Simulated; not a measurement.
Runs of the program on CsLi2. The structure is hexagonal, space group P-6m2 (No. 187). Conventional cell: a = 3.966 Å, b = 3.966 Å, c = 10.028 Å, α = 90.00°, β = 90.00°, γ = 120.00°. Cs (site symmetry -6m2) has 6 Cs at 3.97 Å and 6 Li at 4.18 Å as nearest neighbours. Li (site symmetry 3m) is surrounded by 1 Li at 3.04 Å. The cell was built by a generator and needn't be a form met in nature.

| task | level | cell | k mesh | points for each segment of the path | gap on the mesh (eV) | pressure (GPa) | relaxed volume (Å³/atom) | largest force (eV/Å) |
| --- | --- | --- | --- | --- | --- | --- | --- | --- |
| relaxation of cell and atoms | PBE | relaxed | 8 × 8 × 3 | - | none | 0.0 | 45.48 | 0.01 |
| band structure | PBEsol | as given | 6 × 6 × 3 | 14 | none | -0.3 | - | 0.01 |
| relaxation of cell and atoms | LDA | relaxed | 8 × 8 × 3 | - | none | 0.0 | 37.47 | - |
| relaxation of cell and atoms | PBEsol | relaxed | 8 × 8 × 3 | - | none | 0.0 | (a) | - |
| relaxation of cell and atoms | RPBE | relaxed | 8 × 8 × 3 | - | none | 0.0 | (b) | - |

Alike in all rows: potentials or basis built-in PAW; no spin polarisation; cutoff (eV) 420; smearing fermi-dirac 0.05 eV.

Problem. Fill in the values left out.

Solution. (a) 41.46; (b) 50.66.

Caveats: the plane-wave basis is chosen anew once the cell has moved, so the energies of steps on either side of that aren't comparable (some runs); the PAW data sets come from PBE, with cores solved anew for the run's functional, which leaves a small shift of forces and pressure (some runs); spin-orbit coupling is left out, which moves the levels of the heavy elements (some runs); the volume moved by over 15 % (some runs).

A k mesh can miss the band edges, and the runs leave out spin-orbit coupling on Cs.

A gap of «none» marks a metal or a gap under the smearing width.

Wall times with 3 atoms in the input: PBEsol band structure, 7 s; PBE cell relaxation, 8.4 s; PBEsol cell relaxation, 12 s; RPBE cell relaxation, 14 s; LDA cell relaxation, 15 s. They ran on 2 threads of Arm Neoverse V2. Launch command: `dft run input.yaml --threads 2 --pin off --max-ram 5632MiB --backend cpu --events-out ev --progress --plain --runs-dir out`. The times give a sense of scale, and aren't a controlled comparison. The hosts were shared, so the times are rough. The program was a development build.
